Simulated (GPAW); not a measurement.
# DyAgB4F16 (P1) in GPAW: single point with PBE

Aim: the single point of DyAgB4F16 with PBE.

Program: GPAW 26.7.0. These are calculated values, not measurements. Logs are shortened: lines on timing, memory, paths and dates and some standing lists are left out, and cuts for length are marked. The log counts tension as positive stress, the text compression.

## Step 1: Starting point

The typed cell holds 22 atoms: a = 5.407 Å, b = 6.876 Å, c = 9.519 Å, α = 80.98°, β = 87.30°, γ = 90.07°.

The cell was built by a generator and needn't be a form met in nature.

## Step 2: Single point, PBE

Contents of run.py:

```python
from ase import Atoms
from ase.dft.bandgap import bandgap
from ase.io import write
from ase.units import GPa
from ase.parallel import parprint
from gpaw import GPAW, PW

atoms = Atoms(['Dy', 'Ag', 'B', 'B', 'B', 'B', 'F', 'F', 'F', 'F', 'F', 'F', 'F', 'F', 'F', 'F', 'F', 'F', 'F', 'F', 'F', 'F'],
              cell=[[5.40539, -0.12478, -0.0296],
                    [0.15132, 6.87214, 0.16225],
                    [0.52959, 1.25889, 9.42097]],
              scaled_positions=[[0.51926, 0.02752, 0.47238],
                                [0.00308, 0.96247, 0.98684],
                                [0.98119, 0.21513, 0.31959],
                                [0.55178, 0.22688, 0.7993],
                                [0.47337, 0.81347, 0.22481],
                                [0.99486, 0.73882, 0.66272],
                                [0.19674, 0.24063, 0.39809],
                                [0.91781, 0.0073, 0.35012],
                                [0.01586, 0.28058, 0.17896],
                                [0.77162, 0.30239, 0.38449],
                                [0.47614, 0.41013, 0.81522],
                                [0.80733, 0.19785, 0.81155],
                                [0.42093, 0.07423, 0.88754],
                                [0.50163, 0.19842, 0.64733],
                                [0.25481, 0.7542, 0.17645],
                                [0.46718, 0.0264, 0.22928],
                                [0.49267, 0.73816, 0.37648],
                                [0.68047, 0.76644, 0.14835],
                                [0.00443, 0.57478, 0.602],
                                [0.19811, 0.87672, 0.59928],
                                [0.00419, 0.71679, 0.80764],
                                [0.76655, 0.85071, 0.62158]],
              pbc=True)

calc = GPAW(mode=PW(800),
            xc='PBE',
            kpts={'size': (4, 3, 2), 'gamma': True},
            occupations={'name': 'fermi-dirac', 'width': 0.05},
            nbands=133,
            convergence={'density': 1e-05, 'energy': 1e-05},
            maxiter=150,
            txt='gpaw.txt')
atoms.calc = calc
energy = atoms.get_potential_energy()
forces = atoms.get_forces()
stress = atoms.get_stress()
calc.write('gs.gpw')
write('result.traj', atoms)
parprint(f'Energy: {energy:.6f} eV')
parprint('Forces (eV/A):')
parprint(forces.round(4))
parprint('Stress (GPa):', (stress / GPa).round(3))
parprint('Fermi level:', round(calc.get_fermi_level(), 4), 'eV')
parprint(f'Gap: {bandgap(calc)[0]:.4f} eV, direct: {bandgap(calc, direct=True)[0]:.4f} eV')
```

Potentials or basis: GPAW PAW data sets (gpaw-data 1.2.1), pw.

The run is started by

```console
$ OMP_NUM_THREADS=1 mpirun -n 4 gpaw python run.py
```

gpaw.txt:

```text
__  _  _
 | _ |_)|_||  |
 |__||  | ||/\| - 26.7.0

Input parameters:
  mode=PW(ecut=800.0),
  convergence={'density': 1e-05, 'energy': 1e-05},
  kpts=MonkhorstPack(size=(4, 3, 2), gamma=True),
  maxiter=150,
  nbands=133,
  occupations=Occupations(name='fermi-dirac', width=0.05),
  xc=XC(name='PBE')

Diagonalizing LCAO Hamiltonian
Converting LCAO to pw mode

             Ag

           F
                F
              F  B  F F  B
          F
               F
                 F

           F   DyB F
              F    F
                   F B
        F    F

Atoms  # Å, Bohr magnetons
|    | symbol |        x |        y |        z |    initial magnetic moments |
|----|--------|----------|----------|----------|-----------------------------|
|  0 |     Dy | 3.061135 | 0.719002 | 4.439373 | ( 0.0000,  0.0000,  0.0000) |
|  1 |     Ag | 0.684910 | 7.856167 | 9.453060 | ( 0.0000,  0.0000,  0.0000) |
|  2 |      B | 5.505520 | 1.758299 | 3.016709 | ( 0.0000,  0.0000,  0.0000) |
|  3 |      B | 3.440219 | 2.496531 | 7.550660 | ( 0.0000,  0.0000,  0.0000) |
|  4 |      B | 2.800901 | 5.814224 | 2.235902 | ( 0.0000,  0.0000,  0.0000) |
|  5 |      B | 5.840374 | 5.787427 | 6.333891 | ( 0.0000,  0.0000,  0.0000) |
|  6 |      F | 1.310693 | 2.130245 | 3.783613 | ( 0.0000,  0.0000,  0.0000) |
|  7 |      F | 5.147646 | 0.376405 | 3.272487 | ( 0.0000,  0.0000,  0.0000) |
|  8 |      F | 0.222962 | 2.151497 | 1.731031 | ( 0.0000,  0.0000,  0.0000) |
|  9 |      F | 4.420287 | 2.465814 | 3.648492 | ( 0.0000,  0.0000,  0.0000) |
| 10 |      F | 3.067516 | 3.785330 | 7.732613 | ( 0.0000,  0.0000,  0.0000) |
| 11 |      F | 4.823661 | 2.280566 | 7.653792 | ( 0.0000,  0.0000,  0.0000) |
| 12 |      F | 2.756556 | 1.574911 | 8.361072 | ( 0.0000,  0.0000,  0.0000) |
| 13 |      F | 3.084350 | 2.115894 | 6.115822 | ( 0.0000,  0.0000,  0.0000) |
| 14 |      F | 1.584919 | 5.373304 | 1.777157 | ( 0.0000,  0.0000,  0.0000) |
| 15 |      F | 2.650709 | 0.411768 | 2.150495 | ( 0.0000,  0.0000,  0.0000) |
| 16 |      F | 2.974152 | 5.485210 | 3.651990 | ( 0.0000,  0.0000,  0.0000) |
| 17 |      F | 3.872748 | 5.368930 | 1.501814 | ( 0.0000,  0.0000,  0.0000) |
| 18 |      F | 0.429735 | 4.707268 | 5.764551 | ( 0.0000,  0.0000,  0.0000) |
| 19 |      F | 1.520900 | 6.754650 | 5.782183 | ( 0.0000,  0.0000,  0.0000) |
| 20 |      F | 0.558831 | 5.942088 | 7.724927 | ( 0.0000,  0.0000,  0.0000) |
| 21 |      F | 4.601414 | 6.533049 | 5.971224 | ( 0.0000,  0.0000,  0.0000) |

Unit cell  # Å
| periodic |        x |         y |         z |  lengths |    angles |
|----------|----------|-----------|-----------|----------|-----------|
|      yes | 5.405390 | -0.124780 | -0.029600 | 5.406911 | 80.981529 |
|      yes | 0.151320 |  6.872140 |  0.162250 | 6.875720 | 87.297674 |
|      yes | 0.529590 |  1.258890 |  9.420970 | 9.519451 | 90.068374 |

Number of symmetries: 1
Symmetry operations  # r_c * U_cc + t_c -> r_c
|   | kind |            matrix            |
|---|------|------------------------------|
| 0 |  E   |  1, 0, 0,  0, 1, 0,  0, 0, 1 |

BZ-sampling:
  Number of BZ points: 24
  Number of IBZ points: 14

  Monkhorst-Pack size: [4, 3, 2]
  Monkhorst-Pack shift: [0.125, 0.0, 0.25]

K-points  # in reciprocal-cell coordinates
|     |                                coordinates |     weight |
|-----|--------------------------------------------|------------|
|   0 | (  0.00000000,   0.00000000,   0.00000000) | 0.04166667 |
|   1 | (  0.00000000,   0.00000000,   0.50000000) | 0.04166667 |
|   2 | (  0.00000000,   0.33333333,   0.00000000) | 0.08333333 |
|   3 | (  0.00000000,   0.33333333,   0.50000000) | 0.08333333 |
|   4 | (  0.25000000,  -0.33333333,   0.00000000) | 0.08333333 |
|   5 | (  0.25000000,  -0.33333333,   0.50000000) | 0.08333333 |
|   6 | (  0.25000000,   0.00000000,   0.00000000) | 0.08333333 |
|   7 | (  0.25000000,   0.00000000,   0.50000000) | 0.08333333 |
|   8 | (  0.25000000,   0.33333333,   0.00000000) | 0.08333333 |
|   9 | (  0.25000000,   0.33333333,   0.50000000) | 0.08333333 |
| ... |                                            |            |
|  13 | (  0.50000000,   0.33333333,   0.50000000) | 0.08333333 |

Plane wave coefficients: 17965
Cutoff: 800.0 eV

Spin-components: 1 (collinear spins)
Bands:           133
Projectors:      114
Spin-degeneracy: 2
Datatype:        complex128

Parallelization:
  kpt:    4
  domain: 1
  band:   1

Density:
  Valence electrons: 161.0
  Components: 1
  Grid points: [36 45 63]
  Charge: 0.0  # |e|

Potential:
  Grid points: [36 45 63]

species:
  Dy:
    name:    Dysprosium
    Z:       66.0
    valence: 20
    core:    46
    charge:  0.0  # [|e|]
    compensation charges:
      type: gauss
      rc: 0.35  # [Å]
      lmax: 2
    cutoffs:
      filter: 1.16  # [Å]
      core: 1.78  # [Å]
    projectors
    | kind |    occ | energy [eV] | rcut [Å] |
    |------|--------|-------------|----------|
    |   5s |  2.000 |     -48.920 |    1.164 |
    |   6s |  2.000 |      -3.747 |    1.164 |
    |   5p |  6.000 |     -25.351 |    1.164 |
    |   6p |  0.000 |      -1.160 |    1.164 |
    |   5d |  0.000 |      -1.171 |    1.164 |
    |   4f | 10.000 |      -3.103 |    1.164 |
    |    d |        |      26.040 |    1.164 |
    |    f |        |      24.108 |    1.164 |

    Using partial waves for Dy as LCAO basis

  Ag:
    name:    Silver
    Z:       47.0
    valence: 17
    core:    30
    charge:  0.0  # [|e|]
    compensation charges:
      type: gauss
      rc: 0.40  # [Å]
      lmax: 2
    cutoffs:
      filter: 2.35  # [Å]
      core: 2.19  # [Å]
    projectors
    | kind |    occ | energy [eV] | rcut [Å] |
    |------|--------|-------------|----------|
    |   5s |  1.000 |      -4.401 |    1.286 |
    |   4p |  6.000 |     -58.577 |    1.328 |
    |   5p |  0.000 |      -0.738 |    1.328 |
    |   4d | 10.000 |      -7.446 |    1.180 |
    |    s |        |      22.811 |    1.286 |
    |    d |        |      19.766 |    1.180 |

    Using partial waves for Ag as LCAO basis

  B:
    name:    Boron
    Z:       5.0
    valence: 3
    core:    2
    charge:  0.0  # [|e|]
    compensation charges:
      type: gauss
      rc: 0.20  # [Å]
      lmax: 2
    cutoffs:
      filter: 1.14  # [Å]
      core: 1.38  # [Å]
    projectors
    | kind |    occ | energy [eV] | rcut [Å] |
    |------|--------|-------------|----------|
    |   2s |  2.000 |      -9.443 |    0.635 |
    |   2p |  1.000 |      -3.606 |    0.635 |
    |    s |        |      17.768 |    0.635 |
    |    p |        |      23.605 |    0.635 |
    |    d |        |       0.000 |    0.635 |

    Using partial waves for B as LCAO basis

  F:
    name:    Fluorine
    Z:       9.0
    valence: 7
    core:    2
    charge:  0.0  # [|e|]
    compensation charges:
      type: gauss
      rc: 0.20  # [Å]
      lmax: 2
    cutoffs:
      filter: 1.14  # [Å]
      core: 0.74  # [Å]
    projectors
    | kind |    occ | energy [eV] | rcut [Å] |
    |------|--------|-------------|----------|
    |   2s |  2.000 |     -29.898 |    0.635 |
    |   2p |  5.000 |     -11.110 |    0.635 |
    |    s |        |      -2.687 |    0.635 |
    |    p |        |      16.102 |    0.635 |
    |    d |        |       0.000 |    0.635 |

    Using partial waves for F as LCAO basis

Reference energy: -521515.531541  # eV

eigensolver:
  PPCG
  Converge bands: occupied
  niter=2

density mixing:
  MSR1-Mixer
  Pratt-step length: 0.05
  Maximum mixing coefficient: 0.75
  Old densities: 10
  SVD Regularization: 0.005
  Good broyden scale: 1.0
  Trust region scale: 1.0
  Backstep threshold: 4.0
  History deletion threshold: 6.0
  Fourier metric: weight=20.0, sigma=0.015

occupation numbers:
  Fermi-Dirac:
    width: 0.0500  # eV

poisson solver:
  ecut: 6400.0  # eV

xc functional:
  name: PBE with 2 nearest neighbor stencil

convergence criteria:
- Maximum integral of absolute [dens]ity change: 1e-05 electrons / valence electron
- Maximum [total energy] change in last 3 cyles: 1e-05 eV / valence electron
- Maximum integral of absolute [eigenst]ate change: 4e-08 eV^2 / valence electron
maximum number of iterations: 150

SCF iterations
|iter     | |      energy | eigst |  dens |
|---------|-|-------------|-------|-------|
|iter:   1| | -132.001387 | +0.77 |       |
|iter:   2| | -127.938668 | -0.67 | -1.04 |
|iter:   3| | -125.565532 | -1.28 | -1.15 |
|iter:   4| | -122.992611 | -0.93 | -1.23 |
|iter:   5| | -122.479061 | -1.13 | -1.38 |
|iter:   6| | -122.761120 | -2.91 | -1.55 |
|iter:   7| | -122.780089 | -2.59 | -1.40 |
|iter:   8| | -122.881587 | -2.67 | -1.60 |
|iter:   9| | -123.258340 | -2.56 | -1.82 |
|iter:  10| | -123.249427 | -3.68 | -1.98 |
[... 55 further cycles ...]
|iter:  66| | -122.438999c| -6.30 | -3.70 |
|iter:  67| | -122.438611c| -7.52c| -3.64 |
|iter:  68| | -122.438252c| -6.97 | -3.85 |
|iter:  69| | -122.438229c| -7.73c| -3.85 |
|iter:  70| | -122.438293c| -7.43c| -4.14 |
|iter:  71| | -122.438331c| -8.04c| -4.37 |
|iter:  72| | -122.438316c| -7.58c| -4.49 |
|iter:  73| | -122.438317c| -7.50c| -4.56 |
|iter:  74| | -122.438319c| -7.62c| -4.66 |
|iter:  75| | -122.438319c| -8.07c| -5.05c|

Converged in 75 steps
Energy contributions relative to reference atoms: (reference = -521515.531541)

Energy contributions:
  Kinetic:          85.641175
  Coulomb:         -96.410667
  Zero:              2.749112
  External:          0.000000
  Xc:             -114.182967
  Entropy:          -0.469944
  Spinorbit:         0.000000
  ----------------------------
  Free energy:    -122.673290
  Extrapolated:   -122.438319

dipole moment: (-40.511981, -42.165448, 23.934266)  # |e|*Ang

Fermi level: -1.541
Eigenvalues  # (at kpt = [0.000, 0.000, 0.000])
| band index |      eig [eV] | occ [0-2] |
|------------|---------------|-----------|
|          0 |       -53.498 |     2.000 |
|        ... |               |           |
|         75 |        -1.711 |     1.935 |
|         76 |        -1.587 |     1.425 |
|         77 |        -1.579 |     1.359 |
|         78 |        -1.576 |     1.336 |
|         79 |        -1.575 |     1.321 |
|         80 |        -1.570 |     1.279 |
|         81 |        -1.563 |     1.217 |
|         82 |        -1.552 |     1.106 |
|         83 |         2.842 |     0.000 |
|         84 |         5.274 |     0.000 |
|         85 |         5.723 |     0.000 |
|         86 |         6.056 |     0.000 |
|         87 |         6.299 |     0.000 |
|         88 |         6.593 |     0.000 |
|         89 |         7.230 |     0.000 |
|         90 |         7.489 |     0.000 |
|        ... |               |           |
|        132 |        15.939 |     0.000 |

Gap: 4.394 eV
Transition (v -> c):
  (s=0, k=1, n=82, [0.00, 0.00, 0.50]) -> (s=0, k=0, n=83, [0.00, 0.00, 0.00])
Direct/indirect transitions are different
Direct gap: 4.394 eV
Transition at: (s=0, k=0, n=82, [0.00, 0.00, 0.00])

Forces  # eV/Ang
|        x |        y |        z |
|----------|----------|----------|
| -0.03214 |  0.06208 | -0.23183 |  # Dy   0
|  0.02639 | -0.00475 | -0.00541 |  # Ag   1
| -0.02385 | -0.05788 |  0.37329 |  # B    2
| -0.15789 |  0.07098 | -0.38400 |  # B    3
|  0.03776 |  0.24908 |  0.43275 |  # B    4
| -0.02718 |  0.21370 | -0.35717 |  # B    5
| -0.24372 |  0.20472 | -0.13001 |  # F    6
|  0.21755 | -0.05811 | -0.18723 |  # F    7
|  0.01327 |  0.02049 | -0.27469 |  # F    8
|  0.19692 |  0.25648 | -0.14459 |  # F    9
| -0.00017 |  0.05172 |  0.05997 |  # F   10
|  0.21734 | -0.10812 |  0.15703 |  # F   11
| -0.12919 | -0.13946 |  0.17470 |  # F   12
|  0.05640 |  0.39910 |  0.62329 |  # F   13
| -0.21646 | -0.04059 | -0.18567 |  # F   14
| -0.05936 | -0.12768 | -0.43123 |  # F   15
| -0.05412 | -0.34815 | -0.29329 |  # F   16
|  0.19618 | -0.04340 | -0.21269 |  # F   17
|  0.00277 | -0.11855 |  0.01502 |  # F   18
| -0.39629 | -0.22902 |  0.32285 |  # F   19
|  0.02526 |  0.02121 |  0.31424 |  # F   20
|  0.35001 | -0.27361 |  0.36395 |  # F   21

Stress tensor  # eV/Ang^3
|         x |         y |         z |
|-----------|-----------|-----------|
|  0.002766 | -0.000048 |  0.000578 |
| -0.000048 |  0.002855 | -0.001245 |
|  0.000578 | -0.001245 |  0.001285 |

# Writing to gs.gpw (mode='')
```

Run time: 15 min. Hardware: 4 MPI ranks of Intel Xeon 6975P-C (Granite Rapids), shared host; peak memory 0.72 GiB.

What came out:

* Free energy: -122.6733 eV
* Pressure: -0.4 GPa
* Largest force: 0.742 eV/Å
* Band gap on the k mesh: none (metal or under the smearing width)

Forces in eV/Å, atoms in the order of the input:
```
Dy  -0.032  0.062 -0.232
Ag   0.026 -0.005 -0.005
B   -0.024 -0.058  0.373
B   -0.158  0.071 -0.384
B    0.038  0.249  0.433
B   -0.027  0.214 -0.357
F   -0.244  0.205 -0.130
F    0.218 -0.058 -0.187
F    0.013  0.020 -0.275
F    0.197  0.256 -0.145
F    0.000  0.052  0.060
F    0.217 -0.108  0.157
F   -0.129 -0.139  0.175
F    0.056  0.399  0.623
F   -0.216 -0.041 -0.186
F   -0.059 -0.128 -0.431
F   -0.054 -0.348 -0.293
F    0.196 -0.043 -0.213
F    0.003 -0.119  0.015
F   -0.396 -0.229  0.323
F    0.025  0.021  0.314
F    0.350 -0.274  0.364
```

Levels at points of the mesh, in eV from the Fermi level:
```tsv
k point	band 79	band 80	band 81	band 82	band 83	band 84	band 85	band 86	band 87	band 88
(0.00, 0.00, 0.00)	-0.04	-0.03	-0.03	-0.02	-0.01	4.38	6.82	7.26	7.60	7.84
(0.00, 0.00, 0.50)	-0.03	-0.03	-0.03	-0.02	-0.01	4.46	6.79	6.91	7.59	7.77
(0.50, 0.00, 0.00)	-0.04	-0.03	-0.03	-0.02	-0.01	4.91	6.81	7.43	7.75	7.81
(0.50, 0.00, 0.50)	-0.04	-0.03	-0.03	-0.02	-0.02	4.91	6.82	7.54	7.73	7.89
```

Caveat: one-centre terms of the f shell are cut off; an odd number of electrons without spin polarisation forces a metal; a magnetic or distorted state may lie lower; the run has no spin polarisation; without U or exact exchange the f levels are misplaced, which can close gaps and shift moments and volumes.
